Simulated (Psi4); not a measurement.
# InHF2 (SMILES [F][InH][F]) at revPBE/def2-TZVP (core potential)

Aim: the energy change on altering one bond length of InHF2 at revPBE/def2-TZVP (core potential), from 2 runs. 

The calculation is run with Psi4 1.11.

2 further runs of the same task are left out: 2 set aside as unsound or not needed. Runs told in other sessions of the task aren't counted.

**1. The molecule**

The species is InHF2 (4 atoms), meant as a singlet with charge 0. As SMILES, `[F][InH][F]`. The shape is that of a PBE0-D4/def2-TZVP optimisation.

Bond lengths: F1–In2 1.935 Å, In2–F3 1.935 Å, In2–H4 1.681 Å. Angles: F1–In2–F3 106.8°, F1–In2–H4 126.6°, F3–In2–H4 126.6°.

**2. Energy and gradient at revPBE/def2-TZVP (core potential)**

The input, input.json:

```json
{
 "schema_name": "qcschema_input",
 "schema_version": 1,
 "molecule": {
  "schema_name": "qcschema_molecule",
  "schema_version": 2,
  "symbols": ["F", "In", "F", "H"],
  "geometry": [-3.20176297, -1.26384883, 0.4567468, 0.08277, 0.21505083, -0.16705179, 2.53374479, -1.89860784, 1.53294583, 0.69050593, 2.83345535, -1.86100229],
  "molecular_charge": 0,
  "molecular_multiplicity": 1,
  "fix_symmetry": "c1"
 },
 "driver": "gradient",
 "model": {
  "method": "revpbe",
  "basis": "def2-TZVP"
 },
 "keywords": {
  "puream": true,
  "e_convergence": 1e-09,
  "d_convergence": 1e-08,
  "scf_type": "pk",
  "dft_radial_points": 99,
  "dft_spherical_points": 590
 }
}
```

Started as:

```bash
psi4 --qcschema input.json -n 1 --memory 2200MB
```

stdout:

```text
[...]
    !!!  WARNING: ECP capability is in beta. Please check occupations closely.  !!!
[...]
  Running in c1 symmetry.
[...]
  Nuclear repulsion =  126.753633512997339
[...]
  Multiplicity = 1
[...]
  Nalpha       = 20
  Nbeta        = 20
[...]
    Number of basis functions: 118
[...]
   @RKS iter   1:  -390.28481904779710   -9.60210e-01   7.46068e-03 DIIS/ADIIS
[...]
   @RKS iter  11:  -390.54500221887207   -6.98606e-11   7.85496e-09 DIIS
[...]
    Orbital Energies [Eh]
    ---------------------
    Doubly Occupied:
       1A    -24.214681     2A    -24.214673     3A     -4.516890
       4A     -2.966512     5A     -2.953480     6A     -2.953369
       7A     -1.018129     8A     -1.017034     9A     -0.730236
      10A     -0.725205    11A     -0.724984    12A     -0.719757
      13A     -0.711017    14A     -0.418527    15A     -0.343215
      16A     -0.338188    17A     -0.322026    18A     -0.309860
      19A     -0.304491    20A     -0.299200
[...]
  @RKS Final Energy:  -390.54500221887207
   => Energetics <=
    Nuclear Repulsion Energy =            126.7536335129973395
    One-Electron Energy =                -867.9537476760488062
    Two-Electron Energy =                 388.7094913792810758
    DFT Exchange-Correlation Energy =     -38.0543794351016871
    Empirical Dispersion Energy =           0.0000000000000000
    VV10 Nonlocal Energy =                  0.0000000000000000
    Total Energy =                       -390.5450022188720709
[...]
 Multipole Moments:
 ------------------------------------------------------------------------------------
     Multipole            Electronic (a.u.)      Nuclear  (a.u.)        Total (a.u.)
 ------------------------------------------------------------------------------------
 L = 1.  Multiply by 2.5417464519 to convert [e a0] to [Debye]
 Dipole X            :          3.1831997           -2.9377078            0.2454919
 Dipole Y            :         13.7202504          -12.6618979            1.0583525
 Dipole Z            :         -8.8745038            8.1899711           -0.6845326
 Magnitude           :                                                    1.2841189
[...]
  -Total Gradient:
     Atom            X                  Y                   Z
    ------   -----------------  -----------------  -----------------
       1        0.012966759411     0.005965212427    -0.002549172167
       2       -0.002500421421    -0.010734269885     0.006945635603
       3       -0.009610632679     0.008458693172    -0.006782048037
       4       -0.000870532253    -0.003753429797     0.002426748038
[...]
```

The result, in JSON:

```text
{
 "driver": "gradient",
 "model": {
  "method": "revpbe",
  "basis": "def2-TZVP"
 },
 "success": true,
 "return_result": [0.012966759411336154, 0.005965212427035682, -0.0025491721672899863, -0.0025004214209980932, -0.010734269885235508, 0.006945635602521781, -0.00961063267891396, 0.008458693172301274, -0.006782048036933067, -0.0008705322529525619, -0.003753429796919047, 0.0024267480381654355],
 "properties": {
  "calcinfo_nbasis": 118,
  "calcinfo_nmo": 118,
  "calcinfo_nalpha": 20,
  "calcinfo_nbeta": 20,
  "calcinfo_natom": 4,
  "nuclear_repulsion_energy": 126.75363351299734,
  "return_energy": -390.54500221887207,
  "return_gradient": [0.012966759411336154, 0.005965212427035682, -0.0025491721672899863, -0.0025004214209980932, -0.010734269885235508, 0.006945635602521781, -0.00961063267891396, 0.008458693172301274, -0.006782048036933067, -0.0008705322529525619, -0.003753429796919047, 0.0024267480381654355],
  "scf_one_electron_energy": -867.9537476760488,
  "scf_two_electron_energy": 388.7094913792811,
  "scf_xc_energy": -38.05437943510169,
  "scf_dipole_moment": [0.24549193293159144, 1.0583524910085398, -0.6845326471418307],
  "scf_total_energy": -390.54500221887207,
  "scf_total_gradient": [0.012966759411336154, 0.005965212427035682, -0.0025491721672899863, -0.0025004214209980932, -0.010734269885235508, 0.006945635602521781, -0.00961063267891396, 0.008458693172301274, -0.006782048036933067, -0.0008705322529525619, -0.003753429796919047, 0.0024267480381654355],
  "scf_iterations": 11
 }
}
```

Wall time 37 s (1 thread of Intel Xeon Platinum 8259CL at 2.50GHz (Skylake/Cascade Lake), shared host); peak memory 0.69 GiB.

**3. The distorted shape**

The input, calc.inp:

```
memory 2.2 GB

molecule {
  0 1
  F     -1.855103    -1.361613     0.689908
  In    -0.117003    -0.579013     0.359808
  F      1.179997    -1.697513     1.259408
  H      0.365400     1.499400    -0.984800
  symmetry c1
}

set basis def2-TZVP
set puream true
set e_convergence 1e-09
set d_convergence 1e-08
set scf_type pk
set dft_radial_points 99
set dft_spherical_points 590

energy_value = gradient("revpbe")
```

Started as:

```bash
psi4 calc.inp calc.out -n 1
```

calc.out:

```text
[...]
    !!!  WARNING: ECP capability is in beta. Please check occupations closely.  !!!
[...]
  Running in c1 symmetry.
[...]
  Nuclear repulsion =  123.990779919776813
[...]
  Multiplicity = 1
[...]
  Nalpha       = 20
  Nbeta        = 20
[...]
    Number of basis functions: 118
[...]
   @RKS iter   1:  -389.99633109356841   -7.26353e-01   8.59105e-03 DIIS/ADIIS
[...]
   @RKS iter  14:  -390.48560564530567   -1.03455e-11   7.99053e-09 DIIS
[...]
    Orbital Energies [Eh]
    ---------------------
    Doubly Occupied:
       1A    -24.229417     2A    -24.229409     3A     -4.527154
       4A     -2.975860     5A     -2.964194     6A     -2.964182
       7A     -1.030975     8A     -1.029945     9A     -0.735604
      10A     -0.735242    11A     -0.734173    12A     -0.726074
      13A     -0.721382    14A     -0.413945    15A     -0.351197
      16A     -0.333451    17A     -0.330128    18A     -0.321733
      19A     -0.316436    20A     -0.280858
[...]
  @RKS Final Energy:  -390.48560564530567
   => Energetics <=
    Nuclear Repulsion Energy =            123.9907799197768128
    One-Electron Energy =                -862.0711853316076940
    Two-Electron Energy =                 385.5541495298463133
    DFT Exchange-Correlation Energy =     -37.9593497633211499
    Empirical Dispersion Energy =           0.0000000000000000
    VV10 Nonlocal Energy =                  0.0000000000000000
    Total Energy =                       -390.4856056453056681
[...]
 Multipole Moments:
 ------------------------------------------------------------------------------------
     Multipole            Electronic (a.u.)      Nuclear  (a.u.)        Total (a.u.)
 ------------------------------------------------------------------------------------
 L = 1.  Multiply by 2.5417464519 to convert [e a0] to [Debye]
 Dipole X            :          2.8914809           -2.7134274            0.1780535
 Dipole Y            :         12.4633168          -11.6955947            0.7677221
 Dipole Z            :         -8.0613616            7.5648316           -0.4965300
 Magnitude           :                                                    0.9314732
[...]
  -Total Gradient:
     Atom            X                  Y                   Z
    ------   -----------------  -----------------  -----------------
       1        0.014921310155     0.003668605826    -0.000781750873
       2       -0.010979861728    -0.047265530181     0.030577610496
       3       -0.012506030162     0.006698499514    -0.005924432681
       4        0.008549625488     0.036833984648    -0.023829920947
[...]
```

Wall time 37 s (1 thread of Intel Xeon Platinum 8259CL at 2.50GHz (Skylake/Cascade Lake), shared host); peak memory 0.69 GiB.

**4. Summary of results**

Level: revPBE/def2-TZVP (core potential).

```
                                                          quantity          value
                                         first shape: total energy  -390.54500 Eh
                                        first shape: dipole moment         3.26 D
                                          first shape: HOMO energy       -8.14 eV
                                          first shape: LUMO energy       -2.67 eV
                                        first shape: HOMO–LUMO gap        5.47 eV
                             first shape: largest force on an atom     0.746 eV/Å
                                     distorted shape: total energy  -390.48561 Eh
                                    distorted shape: dipole moment         2.37 D
                                      distorted shape: HOMO energy       -7.64 eV
                                      distorted shape: LUMO energy       -4.72 eV
                                    distorted shape: HOMO–LUMO gap        2.92 eV
                         distorted shape: largest force on an atom     2.949 eV/Å
energy change with the In2–H4 bond stretched from 1.681 to 2.522 Å       1.616 eV
```

With the In2–H4 bond stretched from 1.681 to 2.522 Å the energy rises by 1.62 eV (37 kcal/mol). The first shape isn't relaxed at this level, so the change isn't measured from a minimum. The largest force (first shape) is 0.75 eV/Å: the shape isn't a stationary point for this species at this level.
